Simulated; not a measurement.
# W4CSe8O: the cost of one run

Computed with an electronic-structure code (DFT PBE+D3(BJ), scalar-relativistic, plane waves, PAW, unless a step's input says otherwise).

4 further runs of the same task are left out: 4 set aside as unsound or not needed.

### 1 The starting structure

It takes space group P-6m2 (No. 187, hexagonal). The conventional cell has a = 3.286 Å, b = 3.286 Å, c = 32.000 Å, α = 90.00°, β = 90.00°, γ = 120.00°. W (site symmetry -6m2) has 6 Se at 2.54 Å as nearest neighbours. Se (site symmetry 3m) is surrounded by 3 W at 2.54 Å.

As a file:

```cif
data_structure
_symmetry_space_group_name_H-M 'P 1'
_symmetry_Int_Tables_number 1
_cell_length_a 3.2858
_cell_length_b 3.2858
_cell_length_c 32.0000
_cell_angle_alpha 90.000
_cell_angle_beta 90.000
_cell_angle_gamma 120.000
_cell_volume 299.19
loop_
_atom_site_label
_atom_site_type_symbol
_atom_site_fract_x
_atom_site_fract_y
_atom_site_fract_z
_atom_site_occupancy
W1 W 0.00000 0.00000 0.50000 1
Se1 Se 0.33333 0.66667 0.55264 1
Se2 Se 0.33333 0.66667 0.44736 1
```

This sheet was relaxed beforehand with the same method; its gap on the mesh is 1.67 eV.

### 2 Setting up the map

Atoms count from 1 in the order of the input.

CO (O end down) is moved over the surface cell at a fixed height above a rigid substrate; the origin of the map has the adsorbate above Se5; the height is held at 3.40 Å.

The axes are (1) position of O13 along the first surface vector, from above Se5: 6 values from 0.000 to 0.833, periodic; (2) position of O13 along the second surface vector, from above Se5: 6 values from 0.000 to 0.833, periodic.

Nothing else is relaxed. Points are written as (first, second).

The two vectors of the plane (Å): (3.286, 0.000, 0.000); (-1.643, 2.845, 0.000).

### 3 Grid point (0/6, 0/6) of the map's two axes

The cell repeats along c, and a dipole correction in the vacuum removes the field between the copies.

The input, input.yaml:

```yaml
crystal:
  lattice:
    - [6.571506162, 0.0, 0.0]
    - [-3.285753081, 5.6910912774, 0.0]
    - [0.0, 0.0, 22.5187097856]
  atoms:
    - { symbol: W, position: [0.0, 0.0, 0.2524280897] }
    - { symbol: W, position: [0.0, 0.5, 0.2524280897] }
    - { symbol: W, position: [0.5, 0.0, 0.2524280897] }
    - { symbol: W, position: [0.5, 0.5, 0.2524280897] }
    - { symbol: Se, position: [0.1666666667, 0.3333333333, 0.3272261091] }
    - { symbol: Se, position: [0.1666666667, 0.8333333333, 0.3272261091] }
    - { symbol: Se, position: [0.6666666667, 0.3333333333, 0.3272261091] }
    - { symbol: Se, position: [0.6666666667, 0.8333333333, 0.3272261091] }
    - { symbol: Se, position: [0.1666666667, 0.3333333333, 0.1776300702] }
    - { symbol: Se, position: [0.1666666667, 0.8333333333, 0.1776300702] }
    - { symbol: Se, position: [0.6666666667, 0.3333333333, 0.1776300702] }
    - { symbol: Se, position: [0.6666666667, 0.8333333333, 0.1776300702] }
    - { symbol: O, position: [0.1666666667, 0.3333333333, 0.4782116688] }
    - { symbol: C, position: [0.1666666667, 0.3333333333, 0.529280314] }
basis:
  ecutwfc: 420
kpoints:
  mp_grid: { grid: [6, 6, 1] }
hamiltonian:
  xc: pbe
  pseudopotentials: { kind: paw, paw: { folder: soft_1 } }
  dispersion: d3bj
scf:
  occupations: { method: gaussian, width: 0.05 }
output:
  forces: true
  eigenvalues: true
efield:
  axis: 3
  dipole_correction: true
  ramp_width: 0.04
```

Started as:

```console
dft run input.yaml --threads 2 --pin off --max-ram 6144MiB --backend cpu --events-out ev --progress --plain --runs-dir out
```

**Question.** How long does this run take on 2 threads of Intel Xeon 6975P-C (Granite Rapids), shared host, and how much memory does it need?

About 24 s, with a peak of 1.7 GiB.
